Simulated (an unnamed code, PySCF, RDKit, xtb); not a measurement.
# Which structure has the formula Si2PH7S?, part 2 of 2

Given the formula Si2PH7S and nothing else, which arrangement of the atoms is the most stable in the gas at 298.15 K, and what are its properties?

xtb, the unnamed code and PySCF; isolated molecules.

## 11. c219 at MP2/def2-TZVPP

The input, input.yaml:

```yaml
crystal:
  periodic: [false, false, false]
  atoms:
    - {symbol: P, position_ang: [1.971289, 1.413384, -0.214181]}
    - {symbol: S, position_ang: [-1.106294, -0.522994, 0.804203]}
    - {symbol: Si, position_ang: [1.046922, -0.346341, 0.874268]}
    - {symbol: Si, position_ang: [-1.405973, -0.637831, -1.326313]}
    - {symbol: H, position_ang: [-2.767040, -1.207405, -1.524392]}
    - {symbol: H, position_ang: [0.920728, 2.313395, 0.145121]}
    - {symbol: H, position_ang: [1.687838, -1.577997, 0.322854]}
    - {symbol: H, position_ang: [1.365218, -0.215957, 2.323704]}
    - {symbol: H, position_ang: [1.379136, 1.075483, -1.471174]}
    - {symbol: H, position_ang: [-0.377650, -1.523119, -1.951296]}
    - {symbol: H, position_ang: [-1.332943, 0.707032, -1.969393]}
basis:
  gaussian: {orbitals: def2-TZVPP}
magnetization: {spin_polarized: false, initial_magnetization: 0}
correlation: {method: mp2, frozen_orbitals: {P: 5, Si: 5, S: 5, H: 0}}
```

Launch:

```bash
$ dft run input.yaml --threads 2 --pin off --max-ram 4350MiB --events-out events.jsonl --progress --plain --runs-dir runs
```

The program printed, shortened:

```text
Warning: RAYON_NUM_THREADS=2 ignored (pool sized by the plan → 2); use --threads N
Functional definition: HF
  name "HF"
[...]
1502 factors; integrals over basis functions are off by at most 1.2e-3 eV
[...]
mean field -35927.43046737 eV, -1320.3087171887 hartree, gradient 2.5e-6 eV, S^2 0.000000; 0 other end points of the search recorded, 0 dependent functions left out
20 core orbitals not correlated: weight in the atoms' cores, before any rotation towards them, 1.000 or more for the frozen orbitals, at most 0.000 for the correlated occupied ones
reference -35927.43046737 eV, -1320.3087171887 hartree; 13, 13 occupied and 233, 233 virtual orbitals, 1502 factors
second order -16.02221559 eV of doubles, -0.00000000 eV of singles
Total energy: -35943.45268296 eV, -1320.8975227514 hartree
```

Run time: 7.5 s. Hardware: 2 threads of Arm Neoverse V2, shared host; peak memory 0.66 GiB.

## 12. c214a at CCSD(T)/def2-SVP

The input, input.yaml:

```yaml
crystal:
  periodic: [false, false, false]
  atoms:
    - symbol: P
      position_ang: [-2.535686, 1.825603, 1.764072]
    - symbol: S
      position_ang: [-1.514818, -0.526340, -0.793963]
    - symbol: Si
      position_ang: [-0.387801, -1.223177, 0.912413]
    - symbol: Si
      position_ang: [-1.657881, 1.568968, -0.312192]
    - symbol: H
      position_ang: [0.256289, -2.496147, 0.484882]
    - symbol: H
      position_ang: [-1.267469, -1.481510, 2.087756]
    - symbol: H
      position_ang: [0.650737, -0.218345, 1.287486]
    - symbol: H
      position_ang: [-0.308375, 2.210670, -0.299741]
    - symbol: H
      position_ang: [-2.480555, 2.162156, -1.405657]
    - symbol: H
      position_ang: [-3.859200, 1.502898, 1.332456]
    - symbol: H
      position_ang: [-2.719279, 3.235188, 1.597393]
basis:
  gaussian:
    orbitals: def2-SVP
correlation:
  method: ccsd_t
  frozen_orbitals: {P: 5, Si: 5, S: 5, H: 0}
```

Launch:

```bash
$ dft run input.yaml --threads 2 --pin off --max-ram 4350MiB --events-out events.jsonl --progress --plain --runs-dir runs
```

The program printed, shortened:

```text
Warning: RAYON_NUM_THREADS=2 ignored (pool sized by the plan → 2); use --threads N
[... 2 set-up lines as earlier in the session ...]
[...]
1013 factors; integrals over basis functions are off by at most 1.1e-3 eV
[...]
mean field -35914.74904950 eV, -1319.8426836781 hartree, gradient 2.5e-6 eV, S^2 0.000000; 0 other end points of the search recorded, 0 dependent functions left out
20 core orbitals not correlated: weight in the atoms' cores, before any rotation towards them, 1.000 or more for the frozen orbitals, at most 0.000 for the correlated occupied ones
reference -35914.74904950 eV, -1319.8426836781 hartree; 13, 13 occupied and 74, 74 virtual orbitals, 1013 factors
second order -12.34480804 eV of doubles, -0.00000000 eV of singles
cycle   1  -13.76932976 eV  change    -1.4e0 eV  update   9.5e-2
[...]
cycle   8  -14.33790067 eV  change   -3.0e-5 eV  update   3.2e-5
perturbative correction -0.42607646 eV, -0.0156580209 hartree
Total energy: -35929.51302663 eV, -1320.3852498300 hartree
```

Run time: 5.4 s. Hardware: 2 threads of Arm Neoverse V2, shared host; peak memory 0.39 GiB.

## 13. Free energies and the winner

Energies in kcal/mol from c219; G adds the thermal terms to the CCSD(T)/def2-SVP + MP2/def2-TZVPP - MP2/def2-SVP energy. The columns left of the relaxed level are at the tight-binding geometries.

```tsv
label	SMILES	spin	GFN2-xTB	HF/STO-3G	r2SCAN-D4/def2-SVP	r2SCAN-D4/def2-SVP, relaxed	HF/def2-SVP	MP2/def2-SVP	CCSD(T)/def2-SVP + MP2/def2-TZVPP - MP2/def2-SVP	G	share at equilibrium	T1
c219	[SiH3]S[SiH2]P	singlet	0.0	0.0	0.0	0.0	0.0	0.0	0.0	0.0	55.0 %	0.012
c214a	[SiH3]S[SiH2]P	singlet	-1.3	0.6	0.8	0.5	0.0	0.4	0.2	0.1	45.0 %	0.011
c713b	[SiH3][P@H][SiH2]S	singlet	11.1	8.2	7.3	7.2	8.7	7.8	8.1	7.9	< 0.1 %	0.011
```

Lowest found: c219, `[SiH3]S[SiH2]P`, a singlet of point group C1. Bond lengths: P1–Si3 2.266 Å, S2–Si3 2.162 Å, S2–Si4 2.155 Å, Si4–H5 1.489 Å, P1–H6 1.429 Å, Si3–H7 1.494 Å, Si3–H8 1.490 Å, P1–H9 1.430 Å, Si4–H10 1.494 Å, Si4–H11 1.492 Å. Some angles: P1–Si3–S2 117.0°, Si3–S2–Si4 100.1°, P1–Si3–H7 106.7°, P1–Si3–H8 108.2°, S2–Si3–H7 110.4°, S2–Si3–H8 104.6°, Si3–P1–H6 93.9°, Si3–P1–H9 94.0°, S2–Si4–H5 106.2°, S2–Si4–H10 110.5°.

```xyz
11

P     1.9713    1.4134   -0.2142
S    -1.1063   -0.5230    0.8042
Si    1.0469   -0.3463    0.8743
Si   -1.4060   -0.6378   -1.3263
H    -2.7670   -1.2074   -1.5244
H     0.9207    2.3134    0.1451
H     1.6878   -1.5780    0.3229
H     1.3652   -0.2160    2.3237
H     1.3791    1.0755   -1.4712
H    -0.3776   -1.5231   -1.9513
H    -1.3329    0.7070   -1.9694
```

## 14. Density, orbitals and dipole (PBE0/def2-TZVPD)

The input, input.yaml:

```yaml
crystal:
  periodic: [false, false, false]
  atoms:
    - {symbol: P, position_ang: [1.971289, 1.413384, -0.214181]}
    - {symbol: S, position_ang: [-1.106294, -0.522994, 0.804203]}
    - {symbol: Si, position_ang: [1.046922, -0.346341, 0.874268]}
    - {symbol: Si, position_ang: [-1.405973, -0.637831, -1.326313]}
    - {symbol: H, position_ang: [-2.767040, -1.207405, -1.524392]}
    - {symbol: H, position_ang: [0.920728, 2.313395, 0.145121]}
    - {symbol: H, position_ang: [1.687838, -1.577997, 0.322854]}
    - {symbol: H, position_ang: [1.365218, -0.215957, 2.323704]}
    - {symbol: H, position_ang: [1.379136, 1.075483, -1.471174]}
    - {symbol: H, position_ang: [-0.377650, -1.523119, -1.951296]}
    - {symbol: H, position_ang: [-1.332943, 0.707032, -1.969393]}
basis:
  gaussian:
    orbitals: def2-TZVPD
hamiltonian:
  xc: {name: PBE0}
output: {forces: true, orbitals: {seedname: orbitals}}
```

Launch:

```bash
$ dft run input.yaml --threads 2 --pin off --max-ram 4350MiB --events-out events.jsonl --progress --plain --runs-dir runs
```

The program printed, shortened:

```text
Warning: RAYON_NUM_THREADS=2 ignored (pool sized by the plan → 2); use --threads N
Functional definition: PBE0
  name "PBE0"
[...]
1556 factors; their error is unknown
[...]
mean field -35981.97769138 eV, -1322.3132906979 hartree, gradient 4.8e-5 eV, S^2 0.000000; 0 other end points of the search recorded, 0 dependent functions left out
[...]
reference -35981.97773684 eV, -1322.3132923685 hartree; 33, 33 occupied and 205, 205 virtual orbitals, 1556 factors
[...]
Atom 6 at     1.687838    -1.577997     0.322854 Å, force    -0.073942     0.103209     0.055151 eV/Å
Atom 7 at     1.365218    -0.215957     2.323704 Å, force    -0.034645    -0.015753    -0.102392 eV/Å
Atom 8 at     1.379136     1.075483    -1.471174 Å, force     0.070238     0.043583     0.164566 eV/Å
Atom 9 at    -0.377650    -1.523119    -1.951296 Å, force    -0.092225     0.077271     0.068568 eV/Å
Atom 10 at    -1.332943     0.707032    -1.969393 Å, force    -0.007385    -0.119916     0.077382 eV/Å
Dipole moment:     0.004384     0.015231    -0.169223 e Å
```

Run time: 12 s. Hardware: 2 threads of Arm Neoverse V2, shared host; peak memory 0.8 GiB.

## 15. Frequencies after a tight-binding relaxation (GFN2-xTB)

The input, start.xyz:

```xyz
11
c219
P      1.971289     1.413384    -0.214181
S     -1.106294    -0.522994     0.804203
Si     1.046922    -0.346341     0.874268
Si    -1.405973    -0.637831    -1.326313
H     -2.767040    -1.207405    -1.524392
H      0.920728     2.313395     0.145121
H      1.687838    -1.577997     0.322854
H      1.365218    -0.215957     2.323704
H      1.379136     1.075483    -1.471174
H     -0.377650    -1.523119    -1.951296
H     -1.332943     0.707032    -1.969393
```

Launch:

```bash
$ xtb start.xyz --gfn 2 --ohess tight
```

The program printed, shortened:

```text
[...]
         ::                     SUMMARY                     ::
         :::::::::::::::::::::::::::::::::::::::::::::::::::::
         :: total energy             -12.840762985073 Eh    ::
         :: gradient norm              0.000195942900 Eh/a0 ::
         :: HOMO-LUMO gap              4.080669994499 eV    ::
         ::.................................................::
         :: SCC energy               -12.932099308352 Eh    ::
         :: -> isotropic ES            0.036156977179 Eh    ::
         :: -> anisotropic ES          0.001604124495 Eh    ::
         :: -> anisotropic XC          0.003748825138 Eh    ::
         :: -> dispersion             -0.009738405877 Eh    ::
         :: repulsion energy           0.091336323279 Eh    ::
         :: add. restraining           0.000000000000 Eh    ::
         :: total charge              -0.000000000000 e     ::
         :::::::::::::::::::::::::::::::::::::::::::::::::::::
[...]
          | TOTAL ENERGY              -12.840762985075 Eh   |
          | TOTAL ENTHALPY            -12.770693209473 Eh   |
          | TOTAL FREE ENERGY         -12.814833736832 Eh   |
          | GRADIENT NORM               0.000195926562 Eh/α |
[...]
```

## 16. Electronic excitations (TD-CAM-B3LYP/def2-SVPD)

An in-house driver calls PySCF's response routines at TD-CAM-B3LYP/def2-SVPD; it has no typed input.

The program printed:

```text
coarse grid: 10840 points
cycle   1  E = -1322.2169873547  dE = -1.233e-01  |g| = 2.838e-01  |ddm| = 3.479e+00
cycle   2  E = -1322.2295436840  dE = -1.256e-02  |g| = 2.308e-01  |ddm| = 8.464e-01
cycle   3  E = -1322.2469724926  dE = -1.743e-02  |g| = 2.472e-02  |ddm| = 4.184e-01
cycle   4  E = -1322.2472263120  dE = -2.538e-04  |g| = 8.034e-03  |ddm| = 7.413e-02
cycle   5  E = -1322.2472529966  dE = -2.668e-05  |g| = 2.098e-03  |ddm| = 2.109e-02
cycle   6  E = -1322.2472548561  dE = -1.860e-06  |g| = 4.229e-04  |ddm| = 5.739e-03
final grid: 85128 points
cycle   7  E = -1322.3935679783  dE = -3.554e-06  |g| = 6.117e-04  |ddm| = 2.143e-02
cycle   8  E = -1322.3935680602  dE = -8.183e-08  |g| = 4.205e-04  |ddm| = 3.048e-03
cycle   9  E = -1322.3935681171  dE = -5.692e-08  |g| = 6.439e-05  |ddm| = 8.847e-04
cycle  10  E = -1322.3935681190  dE = -1.915e-09  |g| = 1.966e-05  |ddm| = 2.489e-04
cycle  11  E = -1322.3935681192  dE = -1.619e-10  |g| = 5.163e-06  |ddm| = 5.005e-05
converged SCF energy = -1322.3935681192

Static polarisability (au): isotropic 104.596, principal 87.576 104.208 122.004

Singlet excitations
state   eV       nm        f      main configurations
  1   5.8648    211.4   0.06530   H->L 0.80
  2   6.0374    205.4   0.00213   H->L+1 0.74
  3   6.3626    194.9   0.03876   H->L+2 0.71, H->L+3 0.13
  4   6.4958    190.9   0.00488   H->L+4 0.61, H-1->L+4 0.09
  5   6.6776    185.7   0.01498   H->L+5 0.29, H->L+3 0.25, H-1->L 0.14
  6   6.9129    179.4   0.09985   H->L+5 0.45, H->L+3 0.20, H-1->L+1 0.11
  7   6.9466    178.5   0.19767   H-1->L 0.59, H->L+2 0.09
  8   7.1018    174.6   0.01735   H-1->L+2 0.24, H-1->L+1 0.24, H->L+6 0.14

Triplet excitations (Tamm-Dancoff, eV): 5.1402 5.6328 5.7281
```

The roots found:

```tsv
excited state	energy (eV)	strength
1	5.865	0.0653
2	6.037	0.0021
3	6.363	0.0388
4	6.496	0.0049
5	6.678	0.0150
6	6.913	0.0998
7	6.947	0.1977
8	7.102	0.0174
```

## 17. NMR shieldings (GIAO PBE0/pcSseg-1)

An in-house driver calls PySCF's response routines at GIAO PBE0/pcSseg-1; it has no typed input.

The program printed:

```text
coarse grid: 10840 points
cycle   1  E = -1322.1655687608  dE = -7.275e-02  |g| = 2.583e-01  |ddm| = 2.954e+00
cycle   2  E = -1322.1617556280  dE =  3.813e-03  |g| = 2.849e-01  |ddm| = 7.309e-01
cycle   3  E = -1322.1854086252  dE = -2.365e-02  |g| = 2.867e-02  |ddm| = 4.218e-01
cycle   4  E = -1322.1855837664  dE = -1.751e-04  |g| = 1.033e-02  |ddm| = 5.120e-02
cycle   5  E = -1322.1856168469  dE = -3.308e-05  |g| = 2.724e-03  |ddm| = 1.988e-02
cycle   6  E = -1322.1856188514  dE = -2.005e-06  |g| = 5.588e-04  |ddm| = 4.682e-03
final grid: 85128 points
cycle   7  E = -1322.2101790378  dE = -1.220e-05  |g| = 4.005e-03  |ddm| = 2.277e-02
cycle   8  E = -1322.2101782330  dE =  8.048e-07  |g| = 4.180e-03  |ddm| = 1.032e-02
cycle   9  E = -1322.2101826313  dE = -4.398e-06  |g| = 3.709e-04  |ddm| = 5.856e-03
cycle  10  E = -1322.2101826781  dE = -4.688e-08  |g| = 8.759e-05  |ddm| = 7.075e-04
cycle  11  E = -1322.2101826803  dE = -2.201e-09  |g| = 1.263e-05  |ddm| = 1.378e-04
cycle  12  E = -1322.2101826804  dE = -4.411e-11  |g| = 3.954e-06  |ddm| = 2.468e-05
converged SCF energy = -1322.2101826804

GIAO shielding tensors (ppm)
atom      isotropic    diamagn.    paramagn.     s11        s22        s33       span
  0 P      570.511     967.415    -396.904    516.598    558.814    636.120    119.521
  1 S      785.292    1060.230    -274.938    731.370    768.066    856.441    125.071
  2 Si     371.502     879.660    -508.157    292.348    385.498    436.661    144.313
  3 Si     402.479     879.122    -476.643    359.757    390.232    457.449     97.692
  4 H       26.558      27.955      -1.396     22.781     24.070     32.824     10.043
  5 H       29.482      30.336      -0.854     24.982     27.124     36.340     11.357
  6 H       26.247      28.911      -2.664     21.686     25.172     31.883     10.197
  7 H       26.190      28.438      -2.248     21.497     24.810     32.263     10.766
  8 H       29.150      30.919      -1.769     24.162     27.935     35.352     11.190
  9 H       26.835      28.997      -2.162     23.523     24.955     32.028      8.506
 10 H       26.673      29.297      -2.624     22.824     25.412     31.782      8.957
```

Isotropic shieldings, averaged over atoms that the bond graph makes equivalent (absolute, not shifts):

```tsv
atoms	shielding (ppm)
P1	570.5
S2	785.3
Si3	371.5
Si4	402.5
H5, H10, H11	26.69
H6, H9	29.32
H7, H8	26.22
```

## 18. The cation at the same geometry (PBE0/def2-TZVPD)

input.yaml, as its differences from that of step 14:

```diff
@@ -17,4 +17,7 @@
     orbitals: def2-TZVPD
+total_charge: 1
+magnetization:
+  spin_polarized: true
+  initial_magnetization: 1
 hamiltonian:
   xc: {name: PBE0}
-output: {forces: true, orbitals: {seedname: orbitals}}
```

Launch:

```bash
$ dft run input.yaml --threads 2 --pin off --max-ram 4350MiB --events-out events.jsonl --progress --plain --runs-dir runs
```

The program printed, shortened:

```text
Warning: RAYON_NUM_THREADS=2 ignored (pool sized by the plan → 2); use --threads N
[... 2 set-up lines as earlier in the session ...]
[...]
1556 factors; their error is unknown
[...]
mean field -35972.95703857 eV, -1321.9817878213 hartree, gradient 2.5e-5 eV, S^2 0.764202; 2 other end points of the search recorded, 0 dependent functions left out
reference -35972.95708008 eV, -1321.9817893467 hartree; 33, 32 occupied and 205, 206 virtual orbitals, 1556 factors
Total energy: -35972.95708008 eV, -1321.9817893467 hartree
```

Run time: 24 s. Hardware: 2 threads of Arm Neoverse V2, shared host; peak memory 0.98 GiB.

Difference from the parent: 9.02 eV.

## 19. The anion at the same geometry (PBE0/def2-TZVPD)

The input, input.yaml:

```yaml
crystal:
  periodic: [false, false, false]
  atoms:
    - symbol: P
      position_ang: [1.971289, 1.413384, -0.214181]
    - symbol: S
      position_ang: [-1.106294, -0.522994, 0.804203]
    - symbol: Si
      position_ang: [1.046922, -0.346341, 0.874268]
    - symbol: Si
      position_ang: [-1.405973, -0.637831, -1.326313]
    - symbol: H
      position_ang: [-2.767040, -1.207405, -1.524392]
    - symbol: H
      position_ang: [0.920728, 2.313395, 0.145121]
    - symbol: H
      position_ang: [1.687838, -1.577997, 0.322854]
    - symbol: H
      position_ang: [1.365218, -0.215957, 2.323704]
    - symbol: H
      position_ang: [1.379136, 1.075483, -1.471174]
    - symbol: H
      position_ang: [-0.377650, -1.523119, -1.951296]
    - symbol: H
      position_ang: [-1.332943, 0.707032, -1.969393]
basis:
  gaussian:
    orbitals: def2-TZVPD
total_charge: -1
magnetization:
  spin_polarized: true
  initial_magnetization: 1
hamiltonian:
  xc: pbe0
scf:
  lower_state_search: off
```

Launch:

```bash
$ dft run input.yaml --threads 2 --pin off --max-ram 4350MiB --events-out events.jsonl --progress --plain --runs-dir runs
```

The program printed, shortened:

```text
Warning: RAYON_NUM_THREADS=2 ignored (pool sized by the plan → 2); use --threads N
[... 2 set-up lines as earlier in the session ...]
[...]
1556 factors; their error is unknown
[...]
mean field -35981.27419186 eV, -1322.2874375671 hartree, gradient 7.8e-6 eV, S^2 0.751863; 0 other end points of the search recorded, 0 dependent functions left out
reference -35981.27424345 eV, -1322.2874394631 hartree; 34, 33 occupied and 204, 205 virtual orbitals, 1556 factors
Total energy: -35981.27424345 eV, -1322.2874394631 hartree
Checks for a lower state left out: stability, starts, cluster_reference, orbital_swaps, neighbouring_geometries, increment
```

Wall time 22 s (2 threads of Arm Neoverse V2, shared host); peak memory 0.87 GiB.

Parent less the species with the added electron: -0.70 eV. The extra electron isn't bound at this geometry, so the number measures the basis, not the molecule.

## 20. The triplet at the same geometry (PBE0/def2-TZVPD)

The input, input.yaml:

```yaml
crystal:
  periodic: [false, false, false]
  atoms:
    - {symbol: P, position_ang: [1.971289, 1.413384, -0.214181]}
    - {symbol: S, position_ang: [-1.106294, -0.522994, 0.804203]}
    - {symbol: Si, position_ang: [1.046922, -0.346341, 0.874268]}
    - {symbol: Si, position_ang: [-1.405973, -0.637831, -1.326313]}
    - {symbol: H, position_ang: [-2.767040, -1.207405, -1.524392]}
    - {symbol: H, position_ang: [0.920728, 2.313395, 0.145121]}
    - {symbol: H, position_ang: [1.687838, -1.577997, 0.322854]}
    - {symbol: H, position_ang: [1.365218, -0.215957, 2.323704]}
    - {symbol: H, position_ang: [1.379136, 1.075483, -1.471174]}
    - {symbol: H, position_ang: [-0.377650, -1.523119, -1.951296]}
    - {symbol: H, position_ang: [-1.332943, 0.707032, -1.969393]}
basis:
  gaussian:
    orbitals: def2-TZVPD
magnetization:
  spin_polarized: true
  initial_magnetization: 2
hamiltonian:
  xc: {name: PBE0}
```

Launch:

```bash
$ dft run input.yaml --threads 2 --pin off --max-ram 4350MiB --events-out events.jsonl --progress --plain --runs-dir runs
```

The program printed, shortened:

```text
Warning: RAYON_NUM_THREADS=2 ignored (pool sized by the plan → 2); use --threads N
[... 2 set-up lines as earlier in the session ...]
[...]
1556 factors; their error is unknown
[...]
mean field -35977.04937848 eV, -1322.1321785391 hartree, gradient 1.3e-5 eV, S^2 2.008426; 6 other end points of the search recorded, 0 dependent functions left out
reference -35977.04943563 eV, -1322.1321806393 hartree; 34, 32 occupied and 204, 206 virtual orbitals, 1556 factors
Total energy: -35977.04943563 eV, -1322.1321806393 hartree
```

Wall time 44 s (2 threads of Arm Neoverse V2, shared host); peak memory 0.99 GiB.

It lies 4.93 eV above the singlet.

## 21. Outcome

The summary covers parts 1 to 2.

| quantity | value |
| --- | --- |
| lowest structure found | [SiH3]S[SiH2]P, singlet, C1 |
| next finalist | [SiH3]S[SiH2]P, singlet, 0.1 kcal/mol higher in G |
| share at equilibrium, among the finalists | 55.0 % |
| funnel | 82 starts, 78 minima at GFN2-xTB, 19 screening runs, 4 rescued, 6 relaxed, 3 ranked |
| harmonic wavenumbers, lowest and highest (r2SCAN-D4/def2-SVP) | 47 and 2404 cm⁻¹ |
| rotational constants, same geometry | 0.1234, 0.04721, 0.03767 cm⁻¹ |
| dipole moment (PBE0/def2-TZVPD) | 0.82 D |
| HOMO energy (PBE0/def2-TZVPD) | -7.27 eV |
| LUMO energy (PBE0/def2-TZVPD) | -0.54 eV |
| HOMO–LUMO gap (PBE0/def2-TZVPD) | 6.73 eV |
| lowest excitation (TD-CAM-B3LYP/def2-SVPD) | 5.86 eV (f = 0.065) |
| strongest of the states computed, same level | 6.95 eV (f = 0.198) |
| lowest triplet excitation, same level, Tamm-Dancoff | 5.14 eV |
| vertical ionisation energy | 9.02 eV |
| vertical electron affinity | -0.70 eV (unbound: the value depends on the basis) |
| vertical triplet less singlet | +4.93 eV |

In words: The lowest structure found is `[SiH3]S[SiH2]P`. The next finalist is drawn with the same bonds. At 0.1 kcal/mol the two aren't resolved. HF/STO-3G, r2SCAN-D4/def2-SVP, r2SCAN-D4/def2-SVP, relaxed, HF/def2-SVP and MP2/def2-SVP already put its bonding pattern lowest among the structures in one piece; GFN2-xTB favours the singlet [SiH3][P@H]S[SiH3] (c592b, not a finalist). 12 minima inside the window were never screened. The search is not exhaustive (a finite list of starts, one conformer a finalist), so a lower isomer can't be ruled out. Patterns outside the rules of the enumeration were met only by chance. The lowest isomer need not be the one that is made and kept in a bottle, which depends on barriers.
